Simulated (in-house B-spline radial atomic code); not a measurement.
# Rn: excited configurations

How much energy does it take to promote electrons of Rn to other shells? Each configuration is solved by itself and compared with the reference.

Program: in-house B-spline radial atomic code version 1. Level of theory: scalar-relativistic (spin-free one-electron X2C) OLYP, spin-polarised, spherical fractional occupations, Fermi nucleus, basis-set limit. These are calculated values, not measurements, unless marked.

### 1 The system

| Item | Value |
| --- | --- |
| element | radon (Z = 86) |
| charge | 0 |
| electrons | 86 |
| configuration | [Xe] 4f14 5d10 6s2 6p6 |
| Hamiltonian | scalar-relativistic (X2C) |
| nucleus | Fermi, rms radius 5.691 fm |

The outer shells:

[Xe] 4f14 5d10 6s2 6p6
```
[Xe] core
4f [↑↓][↑↓][↑↓][↑↓][↑↓][↑↓][↑↓]
5d [↑↓][↑↓][↑↓][↑↓][↑↓]
6s [↑↓]
6p [↑↓][↑↓][↑↓]
```

Where spins are not typed, each open shell is filled with up spins first.

Input settings:

```ini
Z = 86
electrons = 86.0
configuration = [Xe] 4f14 5d10 6s2 6p6
hamiltonian = x2c
method = optx,lyp
spin_polarised = True
nucleus = fermi
rms_radius = 5.6915
mass_number = 222
atomic_mass = 222.017576017
speed_of_light = 137.035999084
```

From the earlier run of the reference: total energy -23570.607334 hartree. Levels, eight at most:

```tsv
orbital	occupation	energy (eV)	<r> (bohr)
5p down	3	-128.74	0.8676
5p up	3	-128.74	0.8676
5d down	5	-46.296	1.075
5d up	5	-46.296	1.075
6s down	1	-21.611	1.864
6s up	1	-21.611	1.864
6p down	3	-7.598	2.463
6p up	3	-7.598	2.463
```

### 2 Configuration 1s2 2s2 2p6 3s2 3p6 3d10 4s2 4p6 4d4,5 4f14 5s2 5p6 5d10 6s2 6p6 7p0,1

In configurations, two counts after a shell (as in p1,2) give the electrons with spin up and with spin down.

The settings differ from step 1 so:

```diff
@@ -2,3 +2,3 @@
 electrons = 86.0
-configuration = [Xe] 4f14 5d10 6s2 6p6
+configuration = 1s2 2s2 2p6 3s2 3p6 3d10 4s2 4p6 4d4,5 4f14 5s2 5p6 5d10 6s2 6p6 7p0,1
 hamiltonian = x2c
```

Main fields of the result record, rounded:

```text
{
  "status": "converged",
  "iterations": 12,
  "energy [hartree]": {"total": -23551.0510514, "kinetic": 27940.9376072, "nuclear": -59984.1934332, "coulomb": 8928.4389535, "xc": -436.23417897},
  "orbitals [hartree, bohr; first row names the columns]": [
    ["name", "occ", "eps", "<r>"],
    ["1s up", 1.0, -3608.5837, 0.014146],
    ["1s down", 1.0, -3608.5847, 0.014147],
    ["2s up", 1.0, -658.42837, 0.062305],
    ["2s down", 1.0, -658.46641, 0.062307],
    ["2p up", 3.0, -562.21505, 0.057248],
    ["2p down", 3.0, -562.24693, 0.05725],
    ["3s up", 1.0, -162.49481, 0.1625],
    ["3s down", 1.0, -162.51433, 0.16251],
    ["3p up", 3.0, -135.12121, 0.16484],
    ["3p down", 3.0, -135.14232, 0.16485],
    ["3d up", 5.0, -107.35467, 0.15038],
    ["3d down", 5.0, -107.38672, 0.15038],
    ["4s up", 1.0, -39.516104, 0.35572],
    ["4s down", 1.0, -39.582639, 0.35569],
    ["4p up", 3.0, -30.458003, 0.37901],
    ["4p down", 3.0, -30.523124, 0.37893],
    ["4d up", 4.0, -20.087952, 0.39641],
    ["4d down", 5.0, -20.152124, 0.39623],
    ["4f up", 7.0, -8.9981788, 0.40174],
    ["4f down", 7.0, -9.0532115, 0.40144],
    ["5s up", 1.0, -8.0157961, 0.76017],
    ["5s down", 1.0, -8.0311817, 0.75949],
    ["5p up", 3.0, -5.295792, 0.85335],
    ["5p down", 3.0, -5.3065015, 0.85259],
    ["5d up", 5.0, -2.1714398, 1.0399],
    ["5d down", 5.0, -2.1780759, 1.0388],
    ["6s up", 1.0, -1.0729202, 1.7808],
    ["6s down", 1.0, -1.0763588, 1.7788],
    ["6p up", 3.0, -0.49662265, 2.2452],
    ["6p down", 3.0, -0.4982852, 2.2327],
    ["7p down", 1.0, -0.045773402, 8.0661]
  ],
  "sum_r [bohr^k]": {"-1": 729.4953, "1": 57.57903, "2": 138.7596},
  "energy_minus_base [hartree]": 19.5562825
}
```

It took 0.65 s on 1 thread, shared host.

energy_minus_base is the energy less that of the reference run.

### 3 Configuration 1s2 2s2 2p6 3s2 3p6 3d10 4s2 4p6 4d10 4f14 5s2 5p6 5d4,5 6s2 6p6 7p0,1

Input settings:

```ini
Z = 86
electrons = 86.0
configuration = 1s2 2s2 2p6 3s2 3p6 3d10 4s2 4p6 4d10 4f14 5s2 5p6 5d4,5 6s2 6p6 7p0,1
hamiltonian = x2c
method = optx,lyp
spin_polarised = True
nucleus = fermi
rms_radius = 5.6915
mass_number = 222
atomic_mass = 222.017576017
speed_of_light = 137.035999084
```

Result record:

```text
{
  "status": "converged",
  "iterations": 12,
  "energy [hartree]": {"total": -23568.7448453, "kinetic": 27958.0065309, "nuclear": -60061.8660466, "coulomb": 8972.65957848, "xc": -437.544907984},
  "orbitals [hartree, bohr; first row names the columns]": [
    ["name", "occ", "eps", "<r>"],
    ["1s up", 1.0, -3607.663, 0.014146],
    ["1s down", 1.0, -3607.6633, 0.014146],
    ["2s up", 1.0, -657.52724, 0.062309],
    ["2s down", 1.0, -657.53318, 0.062309],
    ["2p up", 3.0, -561.306, 0.057252],
    ["2p down", 3.0, -561.311, 0.057252],
    ["3s up", 1.0, -161.7193, 0.16254],
    ["3s down", 1.0, -161.7222, 0.16254],
    ["3p up", 3.0, -134.34738, 0.16489],
    ["3p down", 3.0, -134.35052, 0.16489],
    ["3d up", 5.0, -106.56668, 0.15045],
    ["3d down", 5.0, -106.5714, 0.15045],
    ["4s up", 1.0, -38.921122, 0.35653],
    ["4s down", 1.0, -38.926532, 0.35652],
    ["4p up", 3.0, -29.891489, 0.38024],
    ["4p down", 3.0, -29.896657, 0.38025],
    ["4d up", 5.0, -19.542495, 0.3985],
    ["4d down", 5.0, -19.548602, 0.39855],
    ["4f up", 7.0, -8.4601035, 0.40641],
    ["4f down", 7.0, -8.4673525, 0.4066],
    ["5s up", 1.0, -7.813469, 0.76687],
    ["5s down", 1.0, -7.8429536, 0.76744],
    ["5p up", 3.0, -5.1379453, 0.86285],
    ["5p down", 3.0, -5.1716153, 0.86325],
    ["5d up", 4.0, -2.0714997, 1.0589],
    ["5d down", 5.0, -2.1060023, 1.0572],
    ["6s up", 1.0, -1.0567062, 1.8002],
    ["6s down", 1.0, -1.0694396, 1.791],
    ["6p up", 3.0, -0.49095996, 2.2681],
    ["6p down", 3.0, -0.49561636, 2.2474],
    ["7p down", 1.0, -0.045697325, 8.0881]
  ],
  "sum_r [bohr^k]": {"-1": 730.395, "1": 57.44629, "2": 139.4245},
  "energy_minus_base [hartree]": 1.86248863
}
```

Run time: 0.63 s. Hardware: 1 thread, shared host.

### 4 Configuration 1s2 2s2 2p6 3s2 3p6 3d10 4s2 4p6 4d10 4f14 5s2 5p6 5d10 6s0,1 6p6 6f1,0

Input settings:

```ini
Z = 86
electrons = 86.0
configuration = 1s2 2s2 2p6 3s2 3p6 3d10 4s2 4p6 4d10 4f14 5s2 5p6 5d10 6s0,1 6p6 6f1,0
hamiltonian = x2c
method = optx,lyp
spin_polarised = True
nucleus = fermi
rms_radius = 5.6915
mass_number = 222
atomic_mass = 222.017576017
speed_of_light = 137.035999084
```

Result record:

```text
{
  "status": "converged",
  "iterations": 19,
  "energy [hartree]": {"total": -23569.6688297, "kinetic": 27957.8307244, "nuclear": -60068.867721, "coulomb": 8979.18287833, "xc": -437.814711333},
  "orbitals [hartree, bohr; first row names the columns]": [
    ["name", "occ", "eps", "<r>"],
    ["1s up", 1.0, -3607.5624, 0.014146],
    ["1s down", 1.0, -3607.565, 0.014146],
    ["2s up", 1.0, -657.41437, 0.062309],
    ["2s down", 1.0, -657.41546, 0.062309],
    ["2p up", 3.0, -561.19269, 0.057252],
    ["2p down", 3.0, -561.19374, 0.057252],
    ["3s up", 1.0, -161.61228, 0.16255],
    ["3s down", 1.0, -161.61343, 0.16255],
    ["3p up", 3.0, -134.24059, 0.1649],
    ["3p down", 3.0, -134.24172, 0.1649],
    ["3d up", 5.0, -106.45875, 0.15045],
    ["3d down", 5.0, -106.45978, 0.15045],
    ["4s up", 1.0, -38.822794, 0.35655],
    ["4s down", 1.0, -38.824421, 0.35655],
    ["4p up", 3.0, -29.793631, 0.38027],
    ["4p down", 3.0, -29.79549, 0.38028],
    ["4d up", 5.0, -19.445257, 0.39858],
    ["4d down", 5.0, -19.447429, 0.3986],
    ["4f up", 7.0, -8.3644382, 0.40675],
    ["4f down", 7.0, -8.3667346, 0.40678],
    ["5s up", 1.0, -7.754884, 0.7691],
    ["5s down", 1.0, -7.7579765, 0.76922],
    ["5p up", 3.0, -5.0961069, 0.86657],
    ["5p down", 3.0, -5.1000353, 0.86743],
    ["5d up", 5.0, -2.0560111, 1.0683],
    ["5d down", 5.0, -2.0679117, 1.0727],
    ["6s down", 1.0, -1.131736, 1.8193],
    ["6p up", 3.0, -0.55241461, 2.3269],
    ["6p down", 3.0, -0.57800702, 2.287],
    ["6f up", 1.0, -0.014563913, 28.981]
  ],
  "sum_r [bohr^k]": {"-1": 730.4712, "1": 78.07804, "2": 997.7524},
  "energy_minus_base [hartree]": 0.938504244
}
```

Wall time 1.4 s (1 thread, shared host).

### 5 Energies above the reference

| net move | configuration | 2|M_S|+1 | energy above the reference (eV) | largest <r> (bohr) |
| --- | --- | --- | --- | --- |
| 6s → 6f, spins typed | 1s2 2s2 2p6 3s2 3p6 3d10 4s2 4p6 4d10 4f14 5s2 5p6 5d10 6s0,1 6p6 6f1,0 | 1 | 25.538 | 29.0 |
| 5d → 7p, spins typed | 1s2 2s2 2p6 3s2 3p6 3d10 4s2 4p6 4d10 4f14 5s2 5p6 5d4,5 6s2 6p6 7p0,1 | 3 | 50.681 | 8.09 |
| 4d → 7p, spins typed | 1s2 2s2 2p6 3s2 3p6 3d10 4s2 4p6 4d4,5 4f14 5s2 5p6 5d10 6s2 6p6 7p0,1 | 3 | 532.15 | 8.07 |

What this shows: The energies run from 25.538 eV (6s → 6f, spins typed) to 532.15 eV (4d → 7p, spins typed). 3 of them lie more than 60 % above minus the reference's highest level (7.598 eV), in the range where a state can decay by emitting an electron. The reference has 2|M_S|+1 = 1; 2 of the configurations differ from it in spin. These are spherical averages at the typed spins, not spectroscopic levels.
